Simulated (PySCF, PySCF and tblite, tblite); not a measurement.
# C₇H₉N: a scan of ring puckering, part 2 of 4

PySCF and tblite. Atoms count from 0. The steps go on from the part before.

### Step 8. Shieldings, coordinate held at -22.8: PBE0/pcSseg-1

Job settings and geometry (Å):

```
{"job": {"kind": "nmr", "xc": "PBE0", "basis": "pcSseg-1", "every": 1, "pop": false}, "charge": 0, "multiplicity": 1}
N      2.624222    -0.583915     2.714345
C      2.540853    -0.296457     1.606444
C      2.465138     0.057973     0.246383
C      1.310155     0.182987    -0.411954
C     -0.027807    -0.029871     0.182146
C     -1.083774     1.076839    -0.033234
C     -2.135141    -0.026675    -0.193849
C     -0.995180    -0.979000    -0.571260
H      3.419482     0.224810    -0.235936
H      1.326189     0.459339    -1.459041
H      0.051098    -0.302845     1.234832
H     -0.913357     1.617941    -0.961320
H     -1.217961     1.785820     0.780906
H     -2.915744     0.133538    -0.935102
H     -2.589039    -0.295091     0.756529
H     -1.051904    -2.002845    -0.208138
H     -0.800410    -0.982356    -1.641364
```

What it wrote:

```text
coarse grid: 14248 points
cycle   1  E = -326.3107028486  dE =  1.155e+00  |g| = 4.653e-01  |ddm| = 3.803e+00
cycle   2  E = -326.1934725430  dE =  1.172e-01  |g| = 8.743e-01  |ddm| = 1.186e+00
cycle   3  E = -326.3627620357  dE = -1.693e-01  |g| = 1.537e-01  |ddm| = 7.843e-01
cycle   4  E = -326.3680001604  dE = -5.238e-03  |g| = 4.421e-02  |ddm| = 1.396e-01
cycle   5  E = -326.3684151754  dE = -4.150e-04  |g| = 1.333e-02  |ddm| = 4.886e-02
cycle   6  E = -326.3684562122  dE = -4.104e-05  |g| = 3.959e-03  |ddm| = 1.522e-02
cycle   7  E = -326.3684596811  dE = -3.469e-06  |g| = 1.412e-03  |ddm| = 3.927e-03
final grid: 137800 points
cycle   8  E = -326.4175116087  dE = -4.358e-05  |g| = 8.243e-03  |ddm| = 3.837e-02
cycle   9  E = -326.4175053903  dE =  6.218e-06  |g| = 9.847e-03  |ddm| = 1.590e-02
cycle  10  E = -326.4175287956  dE = -2.341e-05  |g| = 1.326e-03  |ddm| = 8.589e-03
cycle  11  E = -326.4175291320  dE = -3.365e-07  |g| = 6.293e-04  |ddm| = 1.346e-03
cycle  12  E = -326.4175292150  dE = -8.299e-08  |g| = 1.322e-04  |ddm| = 5.217e-04
cycle  13  E = -326.4175292187  dE = -3.669e-09  |g| = 3.028e-05  |ddm| = 1.216e-04
cycle  14  E = -326.4175292189  dE = -1.963e-10  |g| = 1.148e-05  |ddm| = 3.778e-05
converged SCF energy = -326.4175292189

GIAO shielding tensors (ppm)
atom      isotropic    diamagn.    paramagn.     s11        s22        s33       span
  0 N      -56.891     340.721    -397.612   -211.806   -180.659    221.792    433.598
  1 C       65.892     260.342    -194.451    -48.443    -47.041    293.158    341.600
  2 C       84.113     253.779    -169.666    -13.210    109.505    156.046    169.256
  3 C       17.224     253.755    -236.531   -113.669     23.124    142.217    255.886
  4 C      145.284     248.559    -103.275    119.816    153.714    162.322     42.506
  5 C      156.115     249.495     -93.379    142.250    152.488    173.608     31.358
  6 C      166.102     252.615     -86.514    153.938    169.781    174.586     20.648
  7 C      155.666     249.468     -93.801    141.611    151.868    173.520     31.909
  8 H       26.551      27.027      -0.475     22.970     26.782     29.901      6.931
  9 H       25.049      31.873      -6.824     21.387     24.462     29.297      7.910
 10 H       28.046      34.898      -6.853     24.296     27.124     32.717      8.421
 11 H       29.877      31.789      -1.911     27.428     28.321     33.883      6.455
 12 H       29.551      31.124      -1.573     26.003     26.655     35.995      9.992
 13 H       29.933      29.899       0.034     25.745     26.867     37.188     11.444
 14 H       29.682      31.286      -1.604     26.628     27.532     34.887      8.260
 15 H       29.536      31.172      -1.636     26.007     26.653     35.950      9.943
 16 H       29.871      31.810      -1.940     27.433     28.315     33.864      6.430
```

It took 30 s on 1 thread of Arm Neoverse V1, shared host; peak memory 0.84 GiB.

In short: HOMO -7.80 eV, LUMO -1.37 eV; dipole 4.29 D.

### Step 9. Shieldings, coordinate held at 7.9: PBE0/pcSseg-1

Job settings and geometry (Å):

```
{"job": {"kind": "nmr", "xc": "PBE0", "basis": "pcSseg-1", "every": 1, "pop": false}, "charge": 0, "multiplicity": 1}
N      2.991000    -0.501099     2.454858
C      2.716979    -0.229547     1.374119
C      2.408745     0.106377     0.042408
C      1.159542     0.175615    -0.422351
C     -0.058593    -0.086626     0.380277
C     -1.131955     1.021342     0.254031
C     -2.003773     0.086976    -0.596349
C     -1.043068    -1.071873    -0.295360
H      3.265723     0.308073    -0.587080
H      0.994042     0.440000    -1.458875
H      0.211742    -0.343933     1.405588
H     -0.796666     1.932199    -0.238568
H     -1.575751     1.283297     1.211298
H     -2.032348     0.361466    -1.648875
H     -3.024041    -0.048507    -0.244798
H     -1.445178    -1.802716     0.401798
H     -0.646834    -1.595646    -1.163637
```

What it wrote:

```text
coarse grid: 14248 points
cycle   1  E = -326.3089169600  dE =  1.138e+00  |g| = 4.650e-01  |ddm| = 3.833e+00
cycle   2  E = -326.1934015342  dE =  1.155e-01  |g| = 8.701e-01  |ddm| = 1.175e+00
cycle   3  E = -326.3608369261  dE = -1.674e-01  |g| = 1.547e-01  |ddm| = 7.787e-01
cycle   4  E = -326.3661420749  dE = -5.305e-03  |g| = 4.402e-02  |ddm| = 1.387e-01
cycle   5  E = -326.3665552100  dE = -4.131e-04  |g| = 1.321e-02  |ddm| = 4.864e-02
cycle   6  E = -326.3665944624  dE = -3.925e-05  |g| = 4.398e-03  |ddm| = 1.577e-02
cycle   7  E = -326.3665989094  dE = -4.447e-06  |g| = 1.397e-03  |ddm| = 4.207e-03
final grid: 137800 points
cycle   8  E = -326.4156459814  dE = -4.099e-05  |g| = 7.998e-03  |ddm| = 3.702e-02
cycle   9  E = -326.4156408178  dE =  5.164e-06  |g| = 9.399e-03  |ddm| = 1.515e-02
cycle  10  E = -326.4156621888  dE = -2.137e-05  |g| = 1.298e-03  |ddm| = 8.164e-03
cycle  11  E = -326.4156625089  dE = -3.201e-07  |g| = 6.010e-04  |ddm| = 1.291e-03
cycle  12  E = -326.4156625842  dE = -7.528e-08  |g| = 1.265e-04  |ddm| = 4.965e-04
cycle  13  E = -326.4156625877  dE = -3.437e-09  |g| = 2.715e-05  |ddm| = 1.125e-04
cycle  14  E = -326.4156625878  dE = -1.636e-10  |g| = 8.215e-06  |ddm| = 2.798e-05
converged SCF energy = -326.4156625878

GIAO shielding tensors (ppm)
atom      isotropic    diamagn.    paramagn.     s11        s22        s33       span
  0 N      -57.089     340.667    -397.756   -212.436   -180.903    222.072    434.508
  1 C       66.125     260.187    -194.063    -48.180    -46.928    293.482    341.662
  2 C       85.067     253.541    -168.474    -10.728    110.234    155.694    166.422
  3 C       17.192     255.305    -238.113   -118.142     19.072    150.647    268.789
  4 C      149.185     248.164     -98.979    134.020    150.703    162.831     28.811
  5 C      160.812     249.541     -88.729    145.539    154.602    182.293     36.754
  6 C      169.557     251.401     -81.843    158.015    164.824    185.833     27.817
  7 C      160.765     249.439     -88.674    145.449    154.599    182.247     36.798
  8 H       26.519      27.347      -0.828     22.891     26.835     29.832      6.942
  9 H       24.735      32.289      -7.554     20.947     24.383     28.874      7.927
 10 H       28.092      34.659      -6.567     23.523     27.168     33.583     10.060
 11 H       29.971      31.103      -1.132     26.924     27.785     35.204      8.280
 12 H       29.064      31.209      -2.145     25.858     27.249     34.085      8.227
 13 H       29.483      30.445      -0.962     26.481     27.142     34.826      8.344
 14 H       29.640      29.605       0.035     26.291     26.616     36.013      9.722
 15 H       29.061      31.225      -2.164     25.859     27.248     34.076      8.217
 16 H       29.967      31.115      -1.147     26.918     27.781     35.204      8.286
```

Wall time 30 s (1 thread of Arm Neoverse V1, shared host); peak memory 0.84 GiB.

In short: HOMO -7.80 eV, LUMO -1.32 eV; dipole 4.34 D.

### Step 10. Shieldings, coordinate held at 34.2: PBE0/pcSseg-1

Job settings and geometry (Å):

```
{"job": {"kind": "nmr", "xc": "PBE0", "basis": "pcSseg-1", "every": 1, "pop": false}, "charge": 0, "multiplicity": 1}
N      3.122440    -0.458046     2.263013
C      2.762498    -0.194325     1.205625
C      2.347640     0.134611    -0.098484
C      1.065367     0.197057    -0.468541
C     -0.056659    -0.078261     0.447824
C     -1.232171     0.919292     0.420895
C     -1.735445     0.144633    -0.799695
C     -1.155674    -1.084144    -0.101133
H      3.150964     0.340657    -0.793613
H      0.838882     0.463424    -1.490636
H      0.335055    -0.319396     1.440478
H     -0.985843     1.975454     0.293641
H     -1.876552     0.794637     1.283440
H     -1.215803     0.401594    -1.713522
H     -2.810586     0.150129    -0.987940
H     -1.780937    -1.446974     0.704470
H     -0.804689    -1.912984    -0.715758
```

What it wrote:

```text
coarse grid: 14248 points
cycle   1  E = -326.2994047938  dE =  1.183e+00  |g| = 4.594e-01  |ddm| = 3.792e+00
cycle   2  E = -326.1826201178  dE =  1.168e-01  |g| = 8.703e-01  |ddm| = 1.174e+00
cycle   3  E = -326.3504130062  dE = -1.678e-01  |g| = 1.492e-01  |ddm| = 7.777e-01
cycle   4  E = -326.3553129475  dE = -4.900e-03  |g| = 4.464e-02  |ddm| = 1.363e-01
cycle   5  E = -326.3557353140  dE = -4.224e-04  |g| = 1.355e-02  |ddm| = 4.926e-02
cycle   6  E = -326.3557764776  dE = -4.116e-05  |g| = 4.590e-03  |ddm| = 1.616e-02
cycle   7  E = -326.3557813989  dE = -4.921e-06  |g| = 1.402e-03  |ddm| = 4.372e-03
final grid: 137800 points
cycle   8  E = -326.4051104078  dE = -4.306e-05  |g| = 8.075e-03  |ddm| = 4.304e-02
cycle   9  E = -326.4051047773  dE =  5.630e-06  |g| = 9.556e-03  |ddm| = 1.554e-02
cycle  10  E = -326.4051268069  dE = -2.203e-05  |g| = 1.294e-03  |ddm| = 8.342e-03
cycle  11  E = -326.4051271297  dE = -3.229e-07  |g| = 5.995e-04  |ddm| = 1.334e-03
cycle  12  E = -326.4051272039  dE = -7.418e-08  |g| = 1.402e-04  |ddm| = 4.968e-04
cycle  13  E = -326.4051272079  dE = -3.996e-09  |g| = 4.349e-05  |ddm| = 1.343e-04
cycle  14  E = -326.4051272083  dE = -3.892e-10  |g| = 1.738e-05  |ddm| = 4.237e-05
converged SCF energy = -326.4051272083

GIAO shielding tensors (ppm)
atom      isotropic    diamagn.    paramagn.     s11        s22        s33       span
  0 N      -60.028     340.568    -400.595   -212.887   -182.155    214.959    427.845
  1 C       66.076     260.120    -194.044    -48.636    -47.011    293.874    342.510
  2 C       80.145     253.150    -173.005    -22.528    107.685    155.278    177.806
  3 C       22.297     254.774    -232.477   -115.436     17.045    165.281    280.718
  4 C      141.802     247.113    -105.311    126.609    148.268    150.529     23.921
  5 C      154.672     250.071     -95.398    137.932    160.740    165.345     27.414
  6 C      162.706     251.862     -89.156    142.349    170.095    175.672     33.322
  7 C      150.843     250.556     -99.713    131.856    158.090    162.583     30.727
  8 H       26.255      27.300      -1.046     22.814     26.263     29.686      6.872
  9 H       24.343      31.980      -7.636     20.479     22.805     29.746      9.266
 10 H       28.049      34.391      -6.342     22.351     27.006     34.789     12.438
 11 H       30.043      31.002      -0.959     26.261     26.821     37.047     10.786
 12 H       29.486      31.989      -2.503     26.932     27.275     34.251      7.318
 13 H       29.449      31.831      -2.382     25.048     29.750     33.548      8.499
 14 H       29.804      29.804      -0.001     25.470     26.413     37.528     12.058
 15 H       29.435      32.163      -2.728     26.969     27.284     34.053      7.084
 16 H       29.981      31.209      -1.228     26.309     26.824     36.811     10.502
```

It took 29 s on 1 thread of Arm Neoverse V1, shared host; peak memory 0.84 GiB.

In short: HOMO -7.79 eV, LUMO -1.41 eV; dipole 4.32 D.

### Step 11. Shieldings, coordinate held at -29.2: PBE0/pcSseg-1

Job settings and geometry (Å):

```
{"job": {"kind": "nmr", "xc": "PBE0", "basis": "pcSseg-1", "every": 1, "pop": false}, "charge": 0, "multiplicity": 1}
N      2.554182    -0.606009     2.748310
C      2.502727    -0.314697     1.639462
C      2.464388     0.045133     0.279447
C      1.326871     0.185812    -0.406122
C     -0.025892    -0.015933     0.155591
C     -1.083651     1.078822    -0.095337
C     -2.122036    -0.047325    -0.109137
C     -1.000131    -0.952077    -0.625763
H      3.431761     0.204051    -0.178614
H      1.371428     0.466107    -1.451224
H      0.018616    -0.292016     1.208124
H     -0.964668     1.534279    -1.074781
H     -1.180047     1.854796     0.662725
H     -2.999125     0.081088    -0.742498
H     -2.432162    -0.322252     0.894650
H     -1.011605    -2.001472    -0.336987
H     -0.861091    -0.862907    -1.699362
```

What it wrote:

```text
coarse grid: 14248 points
cycle   1  E = -326.3082183806  dE =  1.164e+00  |g| = 4.637e-01  |ddm| = 3.797e+00
cycle   2  E = -326.1912827185  dE =  1.169e-01  |g| = 8.729e-01  |ddm| = 1.186e+00
cycle   3  E = -326.3599668978  dE = -1.687e-01  |g| = 1.525e-01  |ddm| = 7.840e-01
cycle   4  E = -326.3651209255  dE = -5.154e-03  |g| = 4.412e-02  |ddm| = 1.387e-01
cycle   5  E = -326.3655336037  dE = -4.127e-04  |g| = 1.336e-02  |ddm| = 4.892e-02
cycle   6  E = -326.3655749990  dE = -4.140e-05  |g| = 3.845e-03  |ddm| = 1.513e-02
cycle   7  E = -326.3655782456  dE = -3.247e-06  |g| = 1.404e-03  |ddm| = 3.838e-03
final grid: 137800 points
cycle   8  E = -326.4151213536  dE = -4.904e-05  |g| = 8.295e-03  |ddm| = 4.641e-02
cycle   9  E = -326.4151152097  dE =  6.144e-06  |g| = 9.869e-03  |ddm| = 1.603e-02
cycle  10  E = -326.4151386732  dE = -2.346e-05  |g| = 1.404e-03  |ddm| = 8.626e-03
cycle  11  E = -326.4151390432  dE = -3.701e-07  |g| = 6.792e-04  |ddm| = 1.437e-03
cycle  12  E = -326.4151391404  dE = -9.713e-08  |g| = 1.413e-04  |ddm| = 5.665e-04
cycle  13  E = -326.4151391445  dE = -4.143e-09  |g| = 3.470e-05  |ddm| = 1.346e-04
cycle  14  E = -326.4151391448  dE = -2.497e-10  |g| = 1.495e-05  |ddm| = 4.372e-05
converged SCF energy = -326.4151391448

GIAO shielding tensors (ppm)
atom      isotropic    diamagn.    paramagn.     s11        s22        s33       span
  0 N      -56.894     340.767    -397.661   -211.883   -180.162    221.364    433.248
  1 C       65.831     260.388    -194.557    -48.427    -47.113    293.034    341.460
  2 C       84.160     253.791    -169.631    -13.655    109.715    156.420    170.075
  3 C       17.668     253.210    -235.542   -113.540     23.085    143.458    256.998
  4 C      142.244     248.553    -106.308    114.561    147.446    164.724     50.163
  5 C      154.146     249.640     -95.494    139.349    155.313    167.775     28.425
  6 C      163.747     252.776     -89.030    150.254    169.072    171.915     21.661
  7 C      152.742     249.802     -97.060    137.313    153.479    167.435     30.123
  8 H       26.544      26.984      -0.439     22.987     26.751     29.895      6.908
  9 H       25.052      31.773      -6.721     21.406     24.346     29.405      7.999
 10 H       28.231      35.080      -6.848     24.239     27.519     32.936      8.697
 11 H       30.003      31.938      -1.935     27.801     28.198     34.010      6.210
 12 H       29.640      31.136      -1.496     25.871     26.578     36.472     10.601
 13 H       29.953      30.003      -0.050     25.530     26.767     37.563     12.034
 14 H       29.815      31.629      -1.814     26.440     28.102     34.903      8.463
 15 H       29.605      31.251      -1.647     25.887     26.581     36.346     10.459
 16 H       29.992      32.006      -2.014     27.823     28.202     33.951      6.128
```

Wall time 29 s (1 thread of Arm Neoverse V1, shared host); peak memory 0.84 GiB.

Key values: HOMO -7.78 eV, LUMO -1.37 eV; dipole 4.30 D.

### Step 12. Shieldings, coordinate held at -15.7: PBE0/pcSseg-1

Job settings and geometry (Å):

```
{"job": {"kind": "nmr", "xc": "PBE0", "basis": "pcSseg-1", "every": 1, "pop": false}, "charge": 0, "multiplicity": 1}
N      2.709057    -0.562923     2.668255
C      2.585945    -0.279632     1.563031
C      2.461868     0.069618     0.205238
C      1.285195     0.180176    -0.415854
C     -0.031787    -0.044534     0.221342
C     -1.087928     1.069825     0.037193
C     -2.135377    -0.001721    -0.290891
C     -0.997895    -1.007580    -0.508979
H      3.398038     0.245165    -0.308363
H      1.264707     0.453417    -1.463658
H      0.090704    -0.315482     1.270971
H     -0.863006     1.709106    -0.814373
H     -1.276856     1.691086     0.909529
H     -2.779921     0.194951    -1.145288
H     -2.752326    -0.254377     0.568056
H     -1.117541    -1.989980    -0.058201
H     -0.740462    -1.126549    -1.559690
```

What it wrote:

```text
coarse grid: 14248 points
cycle   1  E = -326.3110393101  dE =  1.145e+00  |g| = 4.659e-01  |ddm| = 3.819e+00
cycle   2  E = -326.1940247708  dE =  1.170e-01  |g| = 8.740e-01  |ddm| = 1.185e+00
cycle   3  E = -326.3631900515  dE = -1.692e-01  |g| = 1.544e-01  |ddm| = 7.836e-01
cycle   4  E = -326.3684767355  dE = -5.287e-03  |g| = 4.421e-02  |ddm| = 1.398e-01
cycle   5  E = -326.3688926986  dE = -4.160e-04  |g| = 1.327e-02  |ddm| = 4.871e-02
cycle   6  E = -326.3689331227  dE = -4.042e-05  |g| = 4.059e-03  |ddm| = 1.531e-02
cycle   7  E = -326.3689368017  dE = -3.679e-06  |g| = 1.415e-03  |ddm| = 4.001e-03
final grid: 137800 points
cycle   8  E = -326.4174706741  dE = -4.095e-05  |g| = 8.119e-03  |ddm| = 3.621e-02
cycle   9  E = -326.4174646456  dE =  6.028e-06  |g| = 9.679e-03  |ddm| = 1.560e-02
cycle  10  E = -326.4174873094  dE = -2.266e-05  |g| = 1.285e-03  |ddm| = 8.447e-03
cycle  11  E = -326.4174876260  dE = -3.166e-07  |g| = 6.061e-04  |ddm| = 1.296e-03
cycle  12  E = -326.4174877029  dE = -7.690e-08  |g| = 1.298e-04  |ddm| = 5.030e-04
cycle  13  E = -326.4174877064  dE = -3.526e-09  |g| = 2.913e-05  |ddm| = 1.161e-04
cycle  14  E = -326.4174877066  dE = -1.796e-10  |g| = 1.148e-05  |ddm| = 3.653e-05
converged SCF energy = -326.4174877066

GIAO shielding tensors (ppm)
atom      isotropic    diamagn.    paramagn.     s11        s22        s33       span
  0 N      -56.830     340.684    -397.514   -211.823   -180.912    222.245    434.068
  1 C       65.962     260.306    -194.344    -48.404    -46.970    293.261    341.666
  2 C       84.324     253.747    -169.422    -12.309    109.506    155.777    168.086
  3 C       16.761     254.373    -237.612   -114.292     22.762    141.812    256.103
  4 C      147.920     248.598    -100.677    124.796    159.093    159.872     35.076
  5 C      158.229     249.425     -91.195    145.353    150.239    179.096     33.743
  6 C      168.396     252.247     -83.851    157.395    168.006    179.787     22.392
  7 C      158.151     249.332     -91.181    145.267    150.092    179.094     33.827
  8 H       26.570      27.104      -0.534     22.961     26.836     29.912      6.951
  9 H       25.020      32.007      -6.987     21.353     24.560     29.146      7.793
 10 H       27.928      34.774      -6.846     24.235     26.891     32.658      8.424
 11 H       29.796      31.615      -1.818     27.126     28.377     33.886      6.760
 12 H       29.407      31.104      -1.696     26.027     26.771     35.424      9.397
 13 H       29.851      29.800       0.051     25.954     26.911     36.689     10.735
 14 H       29.596      30.819      -1.224     26.721     27.103     34.962      8.241
 15 H       29.406      31.126      -1.720     26.035     26.765     35.419      9.385
 16 H       29.795      31.626      -1.831     27.128     28.370     33.887      6.759
```

Wall time 29 s (1 thread of Arm Neoverse V1, shared host); peak memory 0.84 GiB.

Key values: HOMO -7.81 eV, LUMO -1.36 eV; dipole 4.29 D.

(Continued in part 3 of 4.)
